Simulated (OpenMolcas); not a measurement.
# Os²⁺ among point charges: CASSCF levels and susceptibility

How does a field of 6 point charges split the states of Os²⁺, and what χT follows?

The numbers are computed with OpenMolcas 26.06 (state-averaged CASSCF, spin-orbit coupling by RASSI with atomic mean-field integrals), except any that are marked as measured or tabulated.

1 further run of the same task is left out (it didn't finish).

## Step 1: The system

- Species: Os²⁺ (osmium, Z = 76, 74 electrons)
- Basis: ANO-RCC-VDZP [7s6p4d2f1g], 68 functions
- Scalar Hamiltonian: DKH2, point nucleus
- Inactive shells: 1s 2s 2p 3s 3p 3d 4s 4p 4d 4f 5s 5p
- Active space: 6 electrons in 5 orbitals (5d)
- Some configurations of this space: 5d6
- Orbitals: optimised for each spin and parity, averaged over all roots

The outer shells:

5d6
```
5d [↑↓][↑ ][↑ ][↑ ][↑ ]
```

The ion sits among 6 point charges of -1.5 e arranged as a tetragonal octahedron (D4h), 1.71 Å from the ion, with the axial distance 1.727 Å. The active orbitals were held to one l.

Each step is its own input file, run in one work folder so that later steps find the files of earlier ones. Labels, J, g values, rates, χT and fits are worked out afterwards by a script from the matrices that RASSI stores. The input lists half of the charges; inversion (Group=XYZ) makes the rest.

## Step 2: Basis and integrals

Contents of a.inp:

```
&GATEWAY
Coord
1

Os 0.0 0.0 0.0
Basis=ANO-RCC-VDZP
Group=XYZ
NoMove
AngMom=0.0 0.0 0.0
AMFI
XField
3 Angstrom 0
1.710000 0.000000 0.000000 -1.500000
0.000000 1.710000 0.000000 -1.500000
0.000000 0.000000 1.727100 -1.500000
&SEWARD
```

On the command line:

```
> OMP_NUM_THREADS=1 MOLCAS_MEM=1689 MOLCAS_PROJECT=a pymolcas a.inp > a.log
```

Standard output:

```text
Basis set label: OS.ANO-RCC...7S6P4D2F1G.

      Electronic valence basis set:
      ------------------
      Associated Effective Charge  76.000000 au
      Associated Actual Charge     76.000000 au
      Nuclear Model: Point charge

      Shell  nPrim  nBasis  Cartesian Spherical Contaminant
         s      24       7        X
         p      21       6        X
         d      15       4                 X
         f      11       2                 X
         g       4       1                 X
                  Relativistic Douglas-Kroll-Hess integrals:
                    - DKH order of Hamiltonian: 2
                    - DKH order of Properties : 0
                  Atomic mean-field integrals
```

## Step 3: Reference wave functions, quintets of even parity, 5 roots

Contents of a.inp:

```
&RASSCF
FileOrb=start.orb
Symmetry=1
Spin=5
nActEl=6 0 0
Inactive=15 19
Ras2=5 0
CIRoot=5 5 1
SDav=5
CIMx=300
Iter=120 100
PrWF=0.3
OrbListing=Nothing
MaxOrb=0
SupSym
1
20 4 5 6 7 8 10 11 12 13 14 16 17 18 19 20 23 24 25 26 27
0
>>> COPY $Project.JobIph JOB001
```

start.orb holds the contracted functions of the basis, ordered by shell, or the orbitals of the step before.

Standard output, cut to the lines that bear on the results:

```text
[...]
      Number of active orbitals                  5
[...]
      Spin quantum number                      2.0
[...]
      Active orbitals                            5   0
[...]
      Number of CSFs                             5
      Number of root(s) required                 5
[...]
      Convergence after  9 iterations
[...]
      Natural orbitals and occupation numbers for root  1
      sym 1:   1.000000   2.000000   1.000000   1.000000   1.000000
      Natural orbitals and occupation numbers for root  2
      sym 1:   1.000000   1.000000   1.000000   2.000000   1.000000
      Natural orbitals and occupation numbers for root  3
      sym 1:   2.000000   1.000000   1.000000   1.000000   1.000000
::    RASSCF root number  1 Total energy: -17242.49483018
::    RASSCF root number  2 Total energy: -17242.49483018
::    RASSCF root number  3 Total energy: -17242.49298631
::    RASSCF root number  4 Total energy: -17242.37057428
::    RASSCF root number  5 Total energy: -17242.36560663
```

## Step 4: CASSCF: triplets of even parity, 45 roots

Contents of a.inp:

```
&RASSCF
FileOrb=start.orb
Symmetry=1
Spin=3
nActEl=6 0 0
Inactive=15 19
Ras2=5 0
CIRoot=45 45 1
SDav=45
CIMx=300
Iter=120 100
PrWF=0.3
OrbListing=Nothing
MaxOrb=0
SupSym
1
20 4 5 6 7 8 10 11 12 13 14 16 17 18 19 20 23 24 25 26 27
0
>>> COPY $Project.JobIph JOB002
```

Standard output, cut to the lines that bear on the results:

```text
[...]
      Number of active orbitals                  5
[...]
      Spin quantum number                      1.0
[...]
      Active orbitals                            5   0
[...]
      Number of CSFs                            45
      Number of root(s) required                45
[...]
      Convergence after  7 iterations
[...]
      Natural orbitals and occupation numbers for root  1
      sym 1:   1.012314   1.981390   0.013645   1.982359   1.010292
      Natural orbitals and occupation numbers for root  2
      sym 1:   1.981390   1.012314   1.010292   1.982359   0.013645
      Natural orbitals and occupation numbers for root  3
      sym 1:   1.982658   1.982658   0.013731   1.011256   1.009696
::    RASSCF root number  1 Total energy: -17242.52372706
::    RASSCF root number  2 Total energy: -17242.52372706
::    RASSCF root number  3 Total energy: -17242.52186773
[...]
::    RASSCF root number 27 Total energy: -17242.29814419
::    RASSCF root number 28 Total energy: -17242.29766977
::    RASSCF root number 29 Total energy: -17242.29608865
::    RASSCF root number 30 Total energy: -17242.29525561
```

## Step 5: Reference wave functions, singlets of even parity, 50 roots

Contents of a.inp:

```
&RASSCF
FileOrb=start.orb
Symmetry=1
Spin=1
nActEl=6 0 0
Inactive=15 19
Ras2=5 0
CIRoot=50 50 1
SDav=50
CIMx=300
Iter=120 100
PrWF=0.3
OrbListing=Nothing
MaxOrb=0
SupSym
1
20 4 5 6 7 8 10 11 12 13 14 16 17 18 19 20 23 24 25 26 27
0
>>> COPY $Project.JobIph JOB003
```

On the command line:

```
> OMP_NUM_THREADS=1 MOLCAS_MEM=1689 MOLCAS_PROJECT=a pymolcas a.inp > a.log
```

Standard output, cut to the lines that bear on the results:

```text
[...]
      Number of active orbitals                  5
[...]
      Spin quantum number                      0.0
[...]
      Active orbitals                            5   0
[...]
      Number of CSFs                            50
      Number of root(s) required                50
[...]
      Convergence after  7 iterations
[...]
      Natural orbitals and occupation numbers for root  1
      sym 1:   1.987675   1.987675   0.018126   1.987230   0.019294
      Natural orbitals and occupation numbers for root  2
      sym 1:   1.016830   1.976821   0.028576   1.992181   0.985592
      Natural orbitals and occupation numbers for root  3
      sym 1:   1.976821   1.016830   0.985592   1.992181   0.028576
::    RASSCF root number  1 Total energy: -17242.58843336
::    RASSCF root number  2 Total energy: -17242.49443300
::    RASSCF root number  3 Total energy: -17242.49443300
[...]
::    RASSCF root number 27 Total energy: -17242.27205050
::    RASSCF root number 28 Total energy: -17242.25961483
::    RASSCF root number 29 Total energy: -17242.25643106
::    RASSCF root number 30 Total energy: -17242.25520304
```

## Step 6: RASSI: spin-orbit coupling between the states

Contents of a.inp:

```
&RASSI
NrOfJobIphs=3 5 45 50
1 2 3 4 5
1 2 3 4 5 6 7 8 9 10 11 12 13 14 15 16 17 18 19 20 21 22 23 24 25 26 27
28 29 30 31 32 33 34 35 36 37 38 39 40 41 42 43 44 45
1 2 3 4 5 6 7 8 9 10 11 12 13 14 15 16 17 18 19 20 21 22 23 24 25 26 27
28 29 30 31 32 33 34 35 36 37 38 39 40 41 42 43 44 45 46 47 48 49 50
IphNames
JOB001
JOB002
JOB003
EJob
SpinOrbit
DIPRint=1.0
SOCoupling=1000.0
Subsets=2
Property=9
'ANGMOM' 1 'ANGMOM' 2 'ANGMOM' 3 'MLTPL  1' 1 'MLTPL  1' 2 'MLTPL  1' 3
'AMFI' 1 'AMFI' 2 'AMFI' 3
SOProperty=3
'ANGMOM' 1 'ANGMOM' 2 'ANGMOM' 3
```

On the command line:

```
> OMP_NUM_THREADS=1 MOLCAS_MEM=1689 MOLCAS_PROJECT=a pymolcas a.inp > a.log
```

Standard output:

```text
SPIN-FREE ENERGIES:
  (Shifted by EMIN (a.u.) =     -17242.5884333561)

 SF State       Relative EMIN(au)   Rel lowest level(eV)    D:o, cm**(-1)      L_eff

    51             0.0000000000        0.0000000000              0.0000         4.5
     6             0.0647062971        1.7607480437          14201.3907         3.6
     7             0.0647062971        1.7607480437          14201.3907         3.6
     8             0.0665656279        1.8113430109          14609.4666         3.6
     9             0.0842766327        2.2932840047          18496.5829         3.8
    10             0.0893509094        2.4313621067          19610.2579         3.8
    11             0.0893509094        2.4313621067          19610.2579         3.8
     2             0.0936031713        2.5470720492          20543.5215         2.0
     1             0.0936031713        2.5470720492          20543.5215         2.0
    52             0.0940003543        2.5578799484          20630.6931         5.1
    53             0.0940003543        2.5578799484          20630.6931         5.1
     3             0.0954470436        2.5972463683          20948.2047         2.0
    54             0.0957213417        2.6047104020          21008.4062         5.2
    55             0.1358729910        3.6972924381          29820.6746         3.8
    56             0.1406767583        3.8280096068          30874.9797         3.9
    57             0.1406767583        3.8280096068          30874.9797         3.9
    12             0.1668762620        4.5409344201          36625.1061         4.4
    13             0.1670080050        4.5445193289          36654.0203         4.4
    14             0.1670080050        4.5445193289          36654.0203         4.4
    15             0.1707082886        4.6452091771          37466.1387         4.4
    16             0.1707082886        4.6452091771          37466.1387         4.4
    17             0.1724408132        4.6923535718          37846.3839         4.4
    18             0.1757358670        4.7820165545          38569.5646         3.9
    19             0.1782174873        4.8495448824          39114.2173         3.9
    20             0.1832623323        4.9868221082          40221.4328         3.0
    22             0.1850201672        5.0346552339          40607.2330         3.0
    21             0.1850201672        5.0346552339          40607.2330         3.0
    23             0.1982313064        5.3941486456          43506.7429         2.6
    24             0.1982313064        5.3941486456          43506.7429         2.6
    25             0.1999668087        5.4413740678          43887.6416         2.6
    58             0.2013172233        5.4781207220          44184.0234         5.2
    59             0.2020127137        5.4970459795          44336.6659         5.2
    60             0.2020127137        5.4970459795          44336.6659         5.2
    61             0.2028813836        5.5206836923          44527.3169         4.4
    62             0.2066495763        5.6232214378          45354.3396         4.4
    63             0.2082504184        5.6667825713          45705.6838         4.4
     4             0.2178590767        5.9282474831          47814.5405         2.0
     5             0.2228267223        6.0634240062          48904.8127         2.0
    26             0.2263724053        6.1599069557          49683.0002         3.0
    64             0.2297621429        6.2521464151          50426.9616         4.1
Eigenvalues of complex Hamiltonian:
   -----------------------------------
  (Shifted by EMIN (a.u.) =     -17242.5884333561)

 SO State       Relative EMIN(au)   Rel lowest level(eV)    D:o, cm**(-1)     J-value

     1            -0.0154779901        0.0000000000              0.0000         3.4
     2             0.0442275175        1.6246696278          13103.8443         2.9
     3             0.0472868541        1.7079184194          13775.2911         3.5
     4             0.0479938111        1.7271556976          13930.4502         2.3
     5             0.0489596032        1.7534362395          14142.4170         3.0
     6             0.0489596032        1.7534362395          14142.4170         3.0
     7             0.0512717431        1.8163527733          14649.8731         3.7
     8             0.0512717431        1.8163527735          14649.8731         3.7
     9             0.0527151474        1.8556298035          14966.6637         2.5
    10             0.0644630180        2.1753056479          17545.0233         3.0
    11             0.0704944340        2.3394288400          18868.7661         2.6
    12             0.0709535898        2.3519231044          18969.5391         3.0
    13             0.0709535898        2.3519231046          18969.5391         3.0
    14             0.0762356938        2.4956564771          20128.8270         3.0
    15             0.0762356938        2.4956564771          20128.8270         3.0
    16             0.0774050863        2.5274772694          20385.4790         3.3
    17             0.0781229311        2.5470108204          20543.0277         3.1
    18             0.0792893716        2.5787512821          20799.0318         2.8
    19             0.0881793604        2.8206602011          22750.1588         3.7
    20             0.0881793604        2.8206602011          22750.1588         3.7
    21             0.0893721110        2.8531165994          23011.9373         3.1
    22             0.0923293552        2.9335873134          23660.9774         3.0
    23             0.0923293552        2.9335873133          23660.9774         3.0
    24             0.0923356503        2.9337586132          23662.3590         3.5
    25             0.0944417720        2.9910691018          24124.5993         3.0
    26             0.0965370869        3.0480855265          24584.4677         3.1
    27             0.0983078104        3.0962693673          24973.0966         2.9
    28             0.0994885661        3.1283993680          25232.2426         3.4
    29             0.0994885662        3.1283993681          25232.2426         3.4
    30             0.1006286964        3.1594238935          25482.4722         3.0
    31             0.1028297289        3.2193170386          25965.5430         2.4
    32             0.1028297289        3.2193170386          25965.5430         2.4
    33             0.1035539562        3.2390242670          26124.4925         2.0
    34             0.1060815536        3.3078036960          26679.2360         2.5
    35             0.1060815536        3.3078036960          26679.2360         2.5
    36             0.1063180280        3.3142384925          26731.1362         2.2
    37             0.1096044143        3.4036656203          27452.4146         2.6
    38             0.1264681909        3.8625523569          31153.5857         3.2
    39             0.1310002009        3.9858746313          32148.2470         3.0
    40             0.1310002009        3.9858746311          32148.2470         3.0
    41             0.1559872203        4.6658060675          37632.2638         4.0
Weights of the five most important spin-orbit-free states for each spin-orbit state.

 SO State  Total energy (au)           Spin-free states, spin, and weights
 -------------------------------------------------------------------------------------------------------
    1        -0.015478      51 0.0  0.8244    6 1.0  0.0543    7 1.0  0.0543    8 1.0  0.0527    1 2.0  0.0026
    2         0.044228       7 1.0  0.3416    6 1.0  0.3416    9 1.0  0.1135    1 2.0  0.0700    2 2.0  0.0700
    3         0.047287       8 1.0  0.4619    6 1.0  0.1000    7 1.0  0.1000    3 2.0  0.0939   11 1.0  0.0810
    4         0.047994       7 1.0  0.4129    6 1.0  0.4129    2 2.0  0.0483    1 2.0  0.0483    3 2.0  0.0178
    5         0.048960       7 1.0  0.6592    9 1.0  0.0850    2 2.0  0.0755    8 1.0  0.0574    3 2.0  0.0414
    6         0.048960       6 1.0  0.6592    9 1.0  0.0850    1 2.0  0.0755    8 1.0  0.0574    3 2.0  0.0414
    7         0.051272       8 1.0  0.6172    1 2.0  0.1394   10 1.0  0.0880   53 0.0  0.0371    2 2.0  0.0371
    8         0.051272       8 1.0  0.6172    2 2.0  0.1394   11 1.0  0.0880   52 0.0  0.0371    1 2.0  0.0371
    9         0.052715       6 1.0  0.2736    7 1.0  0.2736    3 2.0  0.1897   10 1.0  0.0840   11 1.0  0.0840
   10         0.064463       7 1.0  0.1857    6 1.0  0.1857   51 0.0  0.1461    8 1.0  0.1300    2 2.0  0.1107
   11         0.070494      11 1.0  0.2141   10 1.0  0.2141   54 0.0  0.1180    7 1.0  0.1170    6 1.0  0.1170
   12         0.070954       9 1.0  0.3247    7 1.0  0.1383    1 2.0  0.1302   11 1.0  0.1117   52 0.0  0.1023
```

These steps took 20 s in all on 1 thread of Arm Neoverse V2, shared host.

Spin-free states, with their symmetry labels:

```
state  degeneracy  E (cm-1)  free-ion L (%)
  1A1           1         0          G (54)
   3E           2     14201          H (43)
  3A2           1     14609          H (43)
  3B2           1     18497          G (38)
   3E           2     19610          G (38)
   5E           2     20544         D (100)
   1E           2     20631          I (57)
  5B2           1     20948         D (100)
  1A2           1     21008          I (57)
  1B2           1     29821          D (35)
   1E           2     30875          D (34)
  3A2           1     36625          H (69)
   3E           2     36654          H (68)
   3E           2     37466          H (53)
  3B2           1     37846          H (54)
  3B1           1     38570          G (51)
  3A1           1     39114          G (51)
  3A2           1     40221          G (49)
   3E           2     40607          G (45)
   3E           2     43507          D (53)
  3B2           1     43888          D (53)
  1B2           1     44184          I (70)
   1E           2     44337          I (67)
  1B1           1     44527          G (73)
```

With spin-orbit coupling:

| E (cm-1) | Degeneracy | Label | 2S+1 | g |
| --- | --- | --- | --- | --- |
| 0.0 | 1 | A1 | 1 |  |
| 13104 | 1 | B1 | 3 |  |
| 13775 | 1 | A1 | 3 |  |
| 13930 | 1 | B2 | 3 |  |
| 14142 | 2 | E | 3 | 0.00 0.00 0.81 |
| 14650 | 2 | E | 3 | 0.00 0.00 3.29 |
| 14967 | 1 | A2 | 3 |  |
| 17545 | 1 | A1 | 3 |  |
| 18869 | 1 | A2 | 3 |  |
| 18970 | 2 | E | 3 | 0.00 0.00 2.27 |
| 20129 | 2 | E | 5 | 0.00 0.00 4.29 |
| 20385 | 1 | B2 | 5 |  |
| 20543 | 1 | B1 | 3 |  |
| 20799 | 1 | A1 | 3 |  |
| 22750 | 2 | E | 1 | 0.00 0.00 0.65 |
| 23012 | 1 | A2 | 1 |  |
| 23661 | 2 | E | 3 | 0.00 0.00 3.59 |
| 23662 | 1 | B1 | 3 |  |
| 24125 | 1 | B2 | 3 |  |
| 24584 | 1 | B1 | 5 |  |
| 24973 | 1 | A1 | 5 |  |
| 25232 | 2 | E | 3 | 0.00 0.00 0.78 |
| 25482 | 1 | A2 | 3 |  |
| 25966 | 2 | E | 5 | 0.00 0.00 3.05 |

The table of states holds 24 of 76 computed; the rest, higher up, is left out. Principal g values are given for doublets only; a zero marks a field direction without first-order Zeeman splitting.

Powder χT (cm³ K/mol): 0.00 at 2 K, 0.00 at 5 K, 0.00 at 10 K, 0.00 at 20 K, 0.01 at 50 K, 0.02 at 100 K, 0.03 at 150 K, 0.04 at 200 K, 0.05 at 250 K, 0.06 at 300 K.

Orbitals of the lowest block (energies include the constant potential of the surroundings):

```
shell     space  energy (hartree)  mean occupation  ⟨r²⟩ (bohr²)
   1s  inactive        -2721.7835            2.000      0.000402
   2s  inactive         -478.0594            2.000       0.00656
   2p  inactive         -417.8861            6.000       0.00546
   3s  inactive         -112.1022            2.000        0.0428
   3p  inactive          -94.0036            6.000        0.0435
   3d  inactive          -72.8518           10.000        0.0364
   4s  inactive          -23.3286            2.000         0.211
   4p  inactive          -17.2522            6.000         0.239
   4d  inactive           -9.3774           10.000         0.277
   4f  inactive           -0.6114           14.000         0.370
   5s  inactive           -1.9399            2.000          1.17
   5p  inactive           -0.2657            6.000          1.55
   5d      RAS2                              6.000          3.97
```

## Step 7: Summary of results

| quantity | value |
| --- | --- |
| method | CASSCF |
| spin-free ground state | 1A1, 1-fold in its orbital part |
| first state of the same spin within the active space | 1E at 20600 cm⁻¹ |
| lowest level | 1-fold A1 |
| next level | 13103.8 cm⁻¹ |
| χT at 300 K | 0.06 cm³ K/mol |
| effective moment at 300 K | 0.71 μB |

The spin-free ground state (1A1) comes to 54 % from free-ion G terms and has less than the highest spin computed. The field of point charges can differ much from that of real complexes. With metal d orbitals alone active, the gaps between spin states are rough; where two lie within a few thousand cm-1, their order is open. This is an electrostatic model: the charges have no orbitals.
